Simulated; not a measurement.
**CoSiW: what a guessed cell relaxes into**

The task: take a trial cell of CoSiW to zero force and stress.

Program: an electronic-structure code. Level of theory: DFT PBE, scalar-relativistic, plane waves, PAW. These are calculated values, not measurements.

**1. The structure to begin with**

The structure is tetragonal, space group P4/mmm (No. 123). Conventional cell: a = 3.572 Å, b = 3.572 Å, c = 3.580 Å, α = 90.00°, β = 90.00°, γ = 90.00°. Around Co (site symmetry 4/mmm) lie 2 Si at 1.79 Å. Si (site symmetry 4/mmm) is surrounded by 2 Co at 1.79 Å and 4 W at 2.53 Å. Around W (site symmetry 4/mmm) lie 4 Si at 2.53 Å.

As a file:

```
CELL_PARAMETERS angstrom
3.57172 0.00000 0.00000
0.00000 3.57172 0.00000
0.00000 0.00000 3.58024
ATOMIC_POSITIONS crystal
Co 0.00000 0.00000 0.50000
Si 0.00000 0.00000 0.00000
W 0.50000 0.50000 0.00000
```

The cell is invented: random cell by space group and Wyckoff sites (P4/mmm, No. 123). Lengths come from tabulated atomic sizes and are only a guess.

**2. A first look at the guess**

The input, input.yaml:

```yaml
crystal:
  lattice:
    - [3.57171997, 0.0, 0.0]
    - [0.0, 3.57171997, 0.0]
    - [0.0, 0.0, 3.58023742]
  atoms:
    - { symbol: Co, position: [0.0, 0.0, 0.5], spin: 3.0 }
    - { symbol: Si, position: [0.0, 0.0, 0.0] }
    - { symbol: W, position: [0.5, 0.5, 0.0] }
basis:
  ecutwfc: 420
kpoints:
  mp_grid: { grid: [6, 6, 6] }
hamiltonian:
  xc: pbe
scf:
  occupations: { method: gaussian, width: 0.1 }
  lower_state_search: "off"
output:
  forces: true
  stress: true
  eigenvalues: true
  populations: true
magnetization:
  spin_polarized: true
```

On the command line:

```
$ dft run input.yaml --threads 1 --pin off --max-ram 2560MiB --backend cpu --events-out ev --progress --plain --runs-dir out
```

The program printed, shortened:

```text
[...]
SCF converged after 20 iterations
Magnetization: 0.3488 μB (17.6744 up, 17.3256 down)
Absolute magnetization: 0.3753 μB (∫|ρ↑−ρ↓|, with the PAW one-centre terms)
Spin contamination: 0.0105 ħ² per cell (⟨S²⟩ above its minimum at these occupations)
Per-site moments (μB) at R_I (Å): [(0.279074560620612, 0.738423967875), (-0.003515312634105852, 0.738423967875), (0.03129526881480682, 1.041804807155645)]
Free energy (F): -16141.236231 eV
[...]
E sigma→0 (E₀):  -16141.223465 eV
Entropy (-TS):   -0.025533 eV (-8.511 meV/atom)
Fermi energy:    14.593297 eV
[...]
--- Forces (eV/Å), atoms counted from 1 ---
  atom   1  Co     0.00000000     0.00000000     0.00000000
  atom   2  Si    -0.00000000     0.00000000     0.00000000
  atom   3  W      0.00000000    -0.00000000    -0.00000000
[...]
--- Stress (GPa, compression-positive) ---
      -17.847712      -0.000000       0.000000
       -0.000000     -17.847712      -0.000000
        0.000000      -0.000000      98.255196
  P = ⅓ Tr σ = 20.8533 GPa (208.533 kbar)
--- Band table (eV; the first three rows and the last of 80) ---
  k-point 0 ↑: bands = ["-80.1274", "-59.6815", "-44.1867", "-43.1790", "-43.1790", "-23.9174", "-23.9174", "-23.7356", "3.3702", "10.5289", "10.9884", "11.9656", "11.9656", "12.8630", "13.1141", "14.3075", "14.8849", "14.8849", "14.9441", "15.0551", "15.9389", "15.9389", "21.2210"]
[...]
--- Löwdin populations: 3 sites ---
  site symbol       q [e]    m [muB]
     0     Co     16.7416     0.3154
     1     Si      4.1174    -0.0065
     2      W     13.6885     0.0442
  spilling = 0.012927 (of n_electrons = 35.000000)
```

Wall time 9.2 s (1 thread of Intel Xeon Platinum 8259CL at 2.50GHz (Skylake/Cascade Lake), shared host); peak memory 0.44 GiB.

By site:

| atom | moment in the atom's sphere (μB) | Löwdin electrons |
| --- | --- | --- |
| Co1 | 0.28 | 16.74 |
| Si2 | 0.00 | 4.12 |
| W3 | 0.03 | 13.69 |

The Löwdin counts miss 0.45 of the 35 electrons, which the atomic orbitals do not span, so they are no charges.

Read-out: pressure 20.9 GPa, largest force 0.00 eV/Å, gap on this mesh none (metal). A guess like this is first relaxed loosely on the coarse mesh.

**3. Coarse relaxation**

input.yaml, as its differences from that of step 2:

```diff
@@ -25 +25,6 @@
   spin_polarized: true
+relax:
+  adjacent_minimum: "off"
+  f_tol: 0.04
+  max_steps: 70
+  cell: { stress_tol: 0.4 }
```

On the command line:

```
$ dft run input.yaml --threads 1 --pin off --max-ram 2560MiB --backend cpu --events-out ev --progress --plain --runs-dir out
```

The program printed:

```text
Warning: RAYON_NUM_THREADS=1 ignored (pool sized by the plan → 1); use --threads N
Engine: dft, x86_64-unknown-linux-gnu
Pseudopotentials: kind: paw
Pseudopotential: Co, paw, valence charge 17, recommended cutoff 420 eV (normal), Co.paw
Pseudopotential: Si, paw, valence charge 4, recommended cutoff 420 eV (normal), Si.paw
Pseudopotential: W, paw, valence charge 14, recommended cutoff 420 eV (normal), W.paw
Functional definition: PBE
  parameter kappa = 0.804
  parameter beta = 0.06672455060314922
  exchange = pbe_x(kappa = kappa, mu = beta*pi^2/3)
  correlation = pbe_c(beta = beta)
Crystal: 3 atoms, lattice volume = 45.674 Å³
Basis set: ecut = 420 eV, 895 PW (Γ), exchange–correlation on 48×48×48 points (8 copies of the dense FFT grid, shifted against one another)
Bands: 23, of which v1, the nominal top of the filled ones, is band 18 counted from 1 (17 counted from 0)
Symmetry: 16 space group operations
Space group: P4/mmm (ITA 123), of the structure as read, at distance tolerance 3.6e-5 Å
Magnetic group: BNS 123.339 (UNI 999), of the structure as read, at distance tolerance 3.6e-5 Å
k-points: 40 of 216
Non-local potential: Co, projectors of the file, l = 0: 3, l = 1: 2, l = 2: 3, l = 3: 1
Non-local potential: Si, projectors of the file, l = 0: 2, l = 1: 2, l = 2: 2
Non-local potential: W, projectors of the file, l = 0: 3, l = 1: 2, l = 2: 2, l = 3: 1
PAW form: soft (Blöchl's): semilocal exchange-correlation on the pseudo side does not see the compensation charge
PAW one-centre angular grid: Co, 590 points (default); XC on 64 Gauss nodes
PAW one-centre angular grid: Si, 110 points (default); XC on 64 Gauss nodes
PAW one-centre angular grid: W, 590 points (default); XC on 64 Gauss nodes
Initial density: superposition of atomic densities (chi_scale 0.1, normalization cell)
Starting moments: Σ|m| = 3 μB on 1 of 3 sites
Initial wavefunctions: pseudopotential atomic-orbital guess
Functional: x = pbe(κ = 0.804, μ = 0.2195149727645171), c = pbe(β = 0.06672455060314922)
SCF iter   1: F=—  HF=-16144.161045 eV  |F-HF|=—  |Δ(HF+E_count)|=         —  Δρ=2.81e-1 (↑7.15e-2 ↓2.81e-1)  dr2=3.67e1  dr2_m=1.11e1  M=0.526 μB ∫|m|=0.635 μB  β_m=0.30  ethr=3.10e-3  ⟨swp⟩=5.7  Hψ=8390  notcnv=0
preconditioner: auto → Kerker (q_TF=auto, 2.610 Å⁻¹)  [metal: Δε(μ)=0.015 eV  Ē_g=7.509 eV  σ=0.100 eV  W_gap=0.08  n_scr=18 (ndim 8)  ℏωp=23.9 eV  f_vac=0.000  D(μ)=2.55/eV (n_scr^D=26)]
spin=Collinear: Kerker preconditioning applied to the charge; magnetization (m = ρ↑ − ρ↓) channel mixes plain (no charge-response kernel on spin).
SCF iter   2: F=—  HF=-16142.192799 eV  |F-HF|=—  |Δ(HF+E_count)|=    1.97e0  Δρ=1.76e-1 (↑1.76e-1 ↓7.29e-2)  dr2=1.46e1  dr2_m=2.10e0  M=1.625 μB ∫|m|=2.229 μB  β_m=0.30  ethr=3.10e-3  ⟨swp⟩=3.1  Hψ=4636  notcnv=0  defer=72
SCF iter   3: F=—  HF=-16140.911182 eV  |F-HF|=—  |Δ(HF+E_count)|=    1.28e0  Δρ=1.32e-1 (↑9.51e-2 ↓1.32e-1)  dr2=3.05e0  dr2_m=5.17e0  M=1.047 μB ∫|m|=1.415 μB  β_m=0.30  ethr=3.10e-3  ⟨swp⟩=2.8  Hψ=4323  notcnv=0  defer=60
SCF iter   4: F=—  HF=-16140.609868 eV  |F-HF|=—  |Δ(HF+E_count)|=   3.01e-1  Δρ=9.85e-2 (↑9.85e-2 ↓6.60e-2)  dr2=1.14e0  dr2_m=2.69e0  M=1.420 μB ∫|m|=1.896 μB  β_m=0.30  ethr=3.10e-3  ⟨swp⟩=2.8  Hψ=3178  notcnv=0  defer=69
SCF iter   5: F=—  HF=-16140.562978 eV  |F-HF|=—  |Δ(HF+E_count)|=   4.69e-2  Δρ=9.40e-2 (↑9.11e-2 ↓9.40e-2)  dr2=6.25e-2  dr2_m=3.57e0  M=1.210 μB ∫|m|=1.731 μB  β_m=0.30  ethr=3.10e-3  ⟨swp⟩=2.1  Hψ=2510  notcnv=0  defer=51
SCF iter   6: F=—  HF=-16140.788042 eV  |F-HF|=—  |Δ(HF+E_count)|=   2.25e-1  Δρ=8.81e-2 (↑7.14e-2 ↓8.81e-2)  dr2=1.29e-1  dr2_m=2.65e0  M=1.039 μB ∫|m|=1.504 μB  β_m=0.30  ethr=1.79e-4  ⟨swp⟩=2.2  Hψ=3198  notcnv=0  defer=46
Mixer restart at iter 6: flushing history
spin-set hold released at iteration 6 (the charge has settled, or the pull on large starting moments outlasts its swing): the magnetisation degrees of freedom join the quasi-Newton model from the next iteration; the mixer history was flushed
SCF iter   7: F=—  HF=-16140.939081 eV  |F-HF|=—  |Δ(HF+E_count)|=   1.51e-1  Δρ=6.23e-2 (↑6.23e-2 ↓5.45e-2)  dr2=2.12e-2  dr2_m=1.42e0  M=1.050 μB ∫|m|=1.465 μB  β_m=0.65  ethr=1.79e-4  ⟨swp⟩=2.0  Hψ=2912  notcnv=0  defer=52
SCF iter   8: F=—  HF=-16142.230118 eV  |F-HF|=—  |Δ(HF+E_count)|=    1.29e0  Δρ=1.70e-1 (↑3.48e-2 ↓1.70e-1)  dr2=1.51e1  dr2_m=2.07e0  M=0.288 μB ∫|m|=0.468 μB  β_m=0.26  ethr=6.07e-5  ⟨swp⟩=3.4  Hψ=4728  notcnv=0  defer=53  recentre
SCF iter   9: F=—  HF=-16141.154801 eV  |F-HF|=—  |Δ(HF+E_count)|=    1.08e0  Δρ=2.99e-2 (↑2.99e-2 ↓2.51e-2)  dr2=9.71e-3  dr2_m=3.11e-1  M=0.863 μB ∫|m|=1.101 μB  β_m=0.67  ethr=6.07e-5  ⟨swp⟩=3.4  Hψ=5110  notcnv=0  defer=66
SCF iter  10: F=—  HF=-16141.227003 eV  |F-HF|=—  |Δ(HF+E_count)|=   7.22e-2  Δρ=1.65e-2 (↑7.11e-3 ↓1.65e-2)  dr2=5.00e-2  dr2_m=5.38e-2  M=0.540 μB ∫|m|=0.654 μB  β_m=0.83  ethr=2.77e-5  ⟨swp⟩=2.1  Hψ=4085  notcnv=0  defer=68
SCF iter  11: F=—  HF=-16141.242414 eV  |F-HF|=—  |Δ(HF+E_count)|=   1.54e-2  Δρ=1.76e-2 (↑3.06e-3 ↓1.76e-2)  dr2=1.74e-1  dr2_m=2.75e-2  M=0.270 μB ∫|m|=0.279 μB  β_m=0.79  ethr=2.77e-5  ⟨swp⟩=2.6  Hψ=3826  notcnv=0  defer=67
SCF iter  12: F=—  HF=-16141.237707 eV  |F-HF|=—  |Δ(HF+E_count)|=   4.71e-3  Δρ=7.33e-3 (↑1.96e-3 ↓7.33e-3)  dr2=3.14e-2  dr2_m=3.39e-3  M=0.309 μB ∫|m|=0.326 μB  β_m=0.61  ethr=2.77e-5  ⟨swp⟩=2.4  Hψ=3318  notcnv=0  defer=65
SCF iter  13: F=—  HF=-16141.236365 eV  |F-HF|=—  |Δ(HF+E_count)|=   1.34e-3  Δρ=2.03e-3 (↑1.26e-3 ↓2.03e-3)  dr2=4.09e-3  dr2_m=1.63e-4  M=0.291 μB ∫|m|=0.312 μB  β_m=0.80  ethr=2.77e-5  ⟨swp⟩=2.0  Hψ=2266  notcnv=0  defer=65
SCF iter  14: F=—  HF=-16141.236409 eV  |F-HF|=—  |Δ(HF+E_count)|=   4.39e-5  Δρ=1.93e-3 (↑1.30e-3 ↓1.93e-3)  dr2=4.42e-3  dr2_m=8.96e-5  M=0.290 μB ∫|m|=0.312 μB  β_m=0.90  ethr=1.17e-5  ⟨swp⟩=1.0  Hψ=1817  notcnv=0  defer=65
SCF iter  15: F=—  HF=-16141.236270 eV  |F-HF|=—  |Δ(HF+E_count)|=   1.39e-4  Δρ=5.30e-4 (↑5.30e-4 ↓1.59e-4)  dr2=1.67e-4  dr2_m=2.35e-5  M=0.307 μB ∫|m|=0.329 μB  β_m=0.79  ethr=1.17e-5  ⟨swp⟩=1.0  Hψ=1773  notcnv=0  defer=65
SCF iter  16: F=—  HF=-16141.236298 eV  |F-HF|=—  |Δ(HF+E_count)|=   2.78e-5  Δρ=4.77e-4 (↑2.50e-4 ↓4.77e-4)  dr2=1.95e-5  dr2_m=5.27e-5  M=0.321 μB ∫|m|=0.344 μB  β_m=0.90  ethr=4.76e-7  ⟨swp⟩=1.6  Hψ=2009  notcnv=0  defer=65
SCF iter  17: F=—  HF=-16141.236227 eV  |F-HF|=—  |Δ(HF+E_count)|=   7.09e-5  Δρ=1.87e-4 (↑1.87e-4 ↓1.83e-4)  dr2=5.31e-5  dr2_m=8.44e-7  M=0.336 μB ∫|m|=0.361 μB  β_m=0.84  ethr=5.58e-8  ⟨swp⟩=2.3  Hψ=3226  notcnv=0  defer=65
SCF iter  18: F=—  HF=-16141.236231 eV  |F-HF|=—  |Δ(HF+E_count)|=   3.65e-6  Δρ=6.57e-5 (↑6.04e-5 ↓6.57e-5)  dr2=6.16e-6  dr2_m=1.55e-7  M=0.345 μB ∫|m|=0.371 μB  β_m=0.92  ethr=5.58e-8  ⟨swp⟩=2.0  Hψ=2424  notcnv=0  defer=65
SCF iter  19: F=—  HF=-16141.236231 eV  |F-HF|=—  |Δ(HF+E_count)|=   4.41e-7  Δρ=1.62e-5 (↑1.03e-5 ↓1.62e-5)  dr2=2.66e-7  dr2_m=1.11e-8  M=0.348 μB ∫|m|=0.375 μB  β_m=0.96  ethr=1.76e-8  ⟨swp⟩=2.2  Hψ=2353  notcnv=0  defer=65
iter 20 did not close the SCF: its close was put off until two iterations running show no level that it waits for move by more than its bar (scf_convergence_deferred on its scf_iter line)
SCF iter  20: F=-16141.236231 eV  HF=-16141.236231 eV  |F-HF|=3.93e-10  |Δ(HF+E_count)|=   2.46e-8  Δρ=1.35e-6 (↑1.22e-6 ↓1.35e-6)  dr2=1.71e-10  dr2_m=6.08e-10  M=0.349 μB ∫|m|=0.375 μB  β_m=0.98  ethr=2.86e-10  ⟨swp⟩=8.6  Hψ=7074  notcnv=0
iter 21 did not close the SCF: its close was put off until two iterations running show no level that it waits for move by more than its bar (scf_convergence_deferred on its scf_iter line)
SCF iter  21: F=-16141.236231 eV  HF=-16141.236231 eV  |F-HF|=2.91e-11  |Δ(HF+E_count)|=   1.04e-9  Δρ=5.42e-7 (↑1.43e-7 ↓5.42e-7)  dr2=7.79e-11  dr2_m=3.28e-11  M=0.349 μB ∫|m|=0.375 μB  β_m=0.99  ethr=1.00e-12  ⟨swp⟩=1.0  Hψ=5413  notcnv=0
SCF iter  22: F=-16141.236231 eV  HF=-16141.236231 eV  |F-HF|=2.09e-10  |Δ(HF+E_count)|=  4.18e-11  Δρ=5.97e-7 (↑1.76e-7 ↓5.97e-7)  dr2=2.32e-10  dr2_m=2.04e-11  M=0.349 μB ∫|m|=0.375 μB  ethr=1.00e-12  ⟨swp⟩=1.0  Hψ=4379  notcnv=0
SCF 1 converged in 22 iterations: F = -16141.236231 eV  dr2 = 2.32e-10
relax step   1: F+E_penalty+E_count = -16141.23623109 eV  Δ(F+E_penalty+E_count) = +0.000e0 eV  max|allowed force component| = 7.253e-28 eV/Å  Δτ_max = 0.0000 Å  P = +20.853 GPa  Ω = 45.674 Å³  (22 SCF iters, dr2 threshold 1.00e-7 eV, accepted)
[... from here on, the SCF cycles and remarks between the steps are left out ...]
relax step   2: F+E_penalty+E_count = -16142.50309437 eV  Δ(F+E_penalty+E_count) = -1.267e0 eV  max|allowed force component| = 4.437e-30 eV/Å  Δτ_max = 0.0000 Å  P = +12.336 GPa  Ω = 46.514 Å³  energy of the carried Pulay correction = -3.298e-4 eV  (14 SCF iters, dr2 threshold 3.00e-7 eV, accepted)
relax step   3: F+E_penalty+E_count = -16143.33973161 eV  Δ(F+E_penalty+E_count) = -8.366e-1 eV  max|allowed force component| = 8.283e-30 eV/Å  Δτ_max = 0.0000 Å  P = +7.410 GPa  Ω = 46.884 Å³  energy of the carried Pulay correction = -4.501e-4 eV  (12 SCF iters, dr2 threshold 3.00e-7 eV, accepted)
relax step   4: F+E_penalty+E_count = -16143.76260887 eV  Δ(F+E_penalty+E_count) = -4.229e-1 eV  max|allowed force component| = 1.446e-30 eV/Å  Δτ_max = 0.0000 Å  P = +4.536 GPa  Ω = 47.169 Å³  energy of the carried Pulay correction = -5.326e-4 eV  (11 SCF iters, dr2 threshold 3.00e-7 eV, accepted)
relax step   5: F+E_penalty+E_count = -16143.86071989 eV  Δ(F+E_penalty+E_count) = -9.811e-2 eV  max|allowed force component| = 2.268e-30 eV/Å  Δτ_max = 0.0000 Å  P = -0.673 GPa  Ω = 48.484 Å³  energy of the carried Pulay correction = -1.051e-3 eV  (12 SCF iters, dr2 threshold 3.00e-7 eV, accepted)
relax step   6: F+E_penalty+E_count = -16143.86122093 eV  Δ(F+E_penalty+E_count) = -5.010e-4 eV  max|allowed force component| = 4.125e-30 eV/Å  Δτ_max = 0.0000 Å  P = -0.031 GPa  Ω = 48.302 Å³  energy of the carried Pulay correction = -9.759e-4 eV  (7 SCF iters, dr2 threshold 3.00e-7 eV, accepted)
relax step   7: F+E_penalty+E_count = -16143.91970634 eV  Δ(F+E_penalty+E_count) = -5.849e-2 eV  max|allowed force component| = 3.024e-30 eV/Å  Δτ_max = 0.0000 Å  P = +1.797 GPa  Ω = 48.302 Å³  stress off target by 4.85e0 GPa  SCF on the basis re-selected at this cell (its energy is not comparable with the rows above)  (8 SCF iters)
relax step   8: F+E_penalty+E_count = -16143.92949930 eV  Δ(F+E_penalty+E_count) = -9.793e-3 eV  max|allowed force component| = 4.487e-30 eV/Å  Δτ_max = 0.0000 Å  P = +0.324 GPa  Ω = 48.851 Å³  energy of the carried Pulay correction = -2.551e-4 eV  (9 SCF iters, dr2 threshold 3.00e-7 eV, accepted)
relax step   9: F+E_penalty+E_count = -16143.92972932 eV  Δ(F+E_penalty+E_count) = -2.300e-4 eV  max|allowed force component| = 6.344e-30 eV/Å  Δτ_max = 0.0000 Å  P = +0.006 GPa  Ω = 48.975 Å³  energy of the carried Pulay correction = -3.174e-4 eV  (8 SCF iters, dr2 threshold 3.00e-7 eV, accepted)
relax step  10: F+E_penalty+E_count = -16143.93003921 eV  Δ(F+E_penalty+E_count) = -3.099e-4 eV  max|allowed force component| = 7.494e-30 eV/Å  Δτ_max = 0.0000 Å  P = +0.001 GPa  Ω = 48.975 Å³  stress off target by 1.15e-2 GPa  SCF on the basis re-selected at this cell (its energy is not comparable with the rows above)  (7 SCF iters)
basis re-selected at this cell: Δ(F+E_penalty+E_count) = -3.099e-4 eV, ΔP = -0.005 GPa vs the last step (what re-selecting the basis moved, of the pressure what is left beyond the Pulay correction that the steps carried, after the strain that the cell walked since its last selection, with what the two solves' SCF thresholds leave and, on support functions, any second-order correction that the steps lacked; it is no measure of the basis error at this ecutwfc). This SCF's stress stands 1.15e-2 GPa from its target on what of the cell is left free (relax.cell.stress_tol is 4.00e-1 GPa) and its largest allowed force component is 7.49e-30 eV/Å (relax.f_tol is 4.00e-2 eV/Å): within both
SCF converged after 7 iterations
Magnetization: 0.9845 μB (17.9923 up, 17.0077 down)
Absolute magnetization: 1.3219 μB (∫|ρ↑−ρ↓|, with the PAW one-centre terms)
Spin contamination: 0.0815 ħ² per cell (⟨S²⟩ above its minimum at these occupations)
Per-site moments (μB) at R_I (Å): [(1.0827434864570005, 0.8920468545252691), (-0.013088681584338235, 0.8920468545252691), (-0.049503354954476365, 0.9815162289495105)]
Free energy (F): -16143.930039 eV
Harris-Foulkes:  -16143.930039 eV  (|F-HF|=7.75e-10)
Internal energy: -16143.920408 eV  (E = F + TS)
E sigma→0 (E₀):  -16143.925223 eV
Entropy (-TS):   -0.009632 eV (-3.211 meV/atom)
Fermi energy:    13.711422 eV
--- Per-component energies (eV) ---
  E_band       = -498.147332
  E_kinetic    = 944.386030
  E_local      = -4670.734433  (includes V_loc(G=0)·N_el)
  E_nonlocal   = 491.341972
  E_hartree    = 1924.748693
  E_xc         = -479.113695
  E_vxc        = -487.881706  (∫ρ·V_xc dr)
  E_paw        = -10595.733483  (= ΣΔE_a)
  E_vpaw       = -624.758579  (= ΣTr[D̂ρ^β])
  E_aug_tail   = 0.000020  (compensation charges beyond the density's cutoff)
  E_ewald      = -3758.815510
  E_smearing   = -0.009632  (= −TS)
  E_closure    = 0.000000  (closes the sum)
  Σ components = -16143.930039   (vs F -16143.930039, Δ=0.00e0)
--- Forces (eV/Å), atoms counted from 1 ---
  atom   1  Co     0.00000000     0.00000000     0.00000000
  atom   2  Si    -0.00000000    -0.00000000     0.00000000
  atom   3  W      0.00000000     0.00000000     0.00000000
  max |Σ_I F_I| component: 1.06e-29 eV/Å
--- Stress (GPa, compression-positive) ---
       -0.004614       0.000000      -0.000000
        0.000000      -0.004614       0.000000
       -0.000000       0.000000       0.011454
  P = ⅓ Tr σ = 0.0007 GPa (0.007 kbar)
--- Band table (eV; the first three rows and the last of 80) ---
  k-point 0 ↑: bands = ["-81.6177", "-60.5242", "-45.0099", "-45.0099", "-44.7544", "-24.8264", "-24.8264", "-24.6676", "2.2513", "9.6396", "10.0376", "11.3239", "11.5515", "11.5515", "11.6921", "11.9553", "12.2019", "13.1545", "14.5798", "14.5798", "15.0563", "15.0563", "18.9665"]
  k-point 1 ↑: bands = ["-81.6177", "-60.5242", "-45.0099", "-45.0099", "-44.7548", "-24.8263", "-24.8263", "-24.6688", "2.3870", "9.5314", "9.7128", "10.7471", "11.5418", "11.5418", "11.5961", "12.2601", "12.9208", "13.0883", "14.1212", "14.1212", "15.6186", "15.6186", "19.3570"]
  k-point 2 ↑: bands = ["-81.6175", "-60.5242", "-45.0100", "-45.0100", "-44.7555", "-24.8262", "-24.8262", "-24.6711", "2.6986", "8.3858", "9.8864", "10.9225", "11.3769", "11.5245", "11.5245", "12.4192", "12.9133", "13.5571", "13.6918", "13.6918", "16.2805", "16.2805", "20.1873"]
  k-point 39 ↓: bands = ["-80.3125", "-60.5462", "-43.8789", "-43.5379", "-43.5379", "-24.9710", "-24.9710", "-24.7197", "4.9258", "10.0917", "10.2236", "10.2236", "11.0006", "11.0006", "12.2637", "14.2566", "14.3699", "14.4713", "14.4713", "15.0976", "15.4730", "15.6774", "18.1701"]
--- Relaxed structure (8 steps of the walk, 8 accepted, 2 SCFs on fresh bases) ---
  F+E_penalty+E_count = -16143.93003921 eV   max|allowed force component| = 7.494e-30 eV/Å   (the final SCF, on the basis selected at the relaxed cell)
  cell:  # Å, volume = 48.9746 Å³
    - [3.365026818593197, 5.95361700918175e-34, -2.1589365510401779e-32]
    - [-1.7439888208714218e-34, 3.365026818593197, -8.419256376620657e-34]
    - [-1.8554467121609184e-32, -8.43933370514231e-34, 4.3250756583043355]
  atoms:
    - { symbol: Co, position: [3.5247717019463494e-33, -4.7019072323152486e-36, 0.5] }
    - { symbol: Si, position: [-3.134702092295067e-33, -4.3003911224161726e-36, -1.0506515298729323e-36] }
    - { symbol: W, position: [0.5, 0.5, 1.7861076007843512e-36] }
--- Löwdin populations: 3 sites ---
  site symbol       q [e]    m [muB]
     0     Co     16.5215     1.1325
     1     Si      4.2019    -0.0189
     2      W     13.8411    -0.0999
  spilling = 0.012443 (of n_electrons = 35.000000)
```

Run time: 65 s. Hardware: 1 thread of Intel Xeon Platinum 8259CL at 2.50GHz (Skylake/Cascade Lake), shared host; peak memory 0.46 GiB.

Relaxation path:

| step | energy from step 1 (eV/cell) | largest force component (eV/Å) | pressure (GPa) | volume (Å³) |
| --- | --- | --- | --- | --- |
| 1 | 0.0000 | 0.0000 | 20.85 | 45.67 |
| 2 | -1.2669 | 0.0000 | 12.34 | 46.51 |
| 3 | -2.1035 | 0.0000 | 7.41 | 46.88 |
| 4 | -2.5264 | 0.0000 | 4.54 | 47.17 |
| 5 | -2.6245 | 0.0000 | -0.67 | 48.48 |
| 6 | -2.6250 | 0.0000 | -0.03 | 48.30 |
| 7 | -2.6835 | 0.0000 | 1.80 | 48.30 |
| 8 | -2.6933 | 0.0000 | 0.32 | 48.85 |
| 9 | -2.6935 | 0.0000 | 0.01 | 48.97 |
| 10 | -2.6938 | 0.0000 | 0.00 | 48.97 |

Step 1 is the start. Steps 7, 10 each repeat the geometry before them on a plane-wave basis chosen anew, so the energy can jump there without any move.

|  | before | after | change |
| --- | --- | --- | --- |
| a (Å) | 3.572 | 3.365 | -5.8 % |
| b (Å) | 3.572 | 3.365 | -5.8 % |
| c (Å) | 3.580 | 4.325 | +20.8 % |
| volume (Å³/atom) | 15.22 | 16.32 | +7.2 % |
| shortest distance (Å) | 1.790 | 2.163 | +20.8 % |
| space group (0.01 Å) | P4/mmm | P4/mmm | same |

The run keeps the 16 symmetry operations of the start, so it could not have lowered the symmetry.

Per atom:

| atom | moment in the atom's sphere (μB) | Löwdin electrons |
| --- | --- | --- |
| Co1 | 1.08 | 16.52 |
| Si2 | -0.01 | 4.20 |
| W3 | -0.05 | 13.84 |

The Löwdin counts miss 0.44 of the 35 electrons, which the atomic orbitals do not span, so they are no charges.

(Part 1 of 2 ends here.)
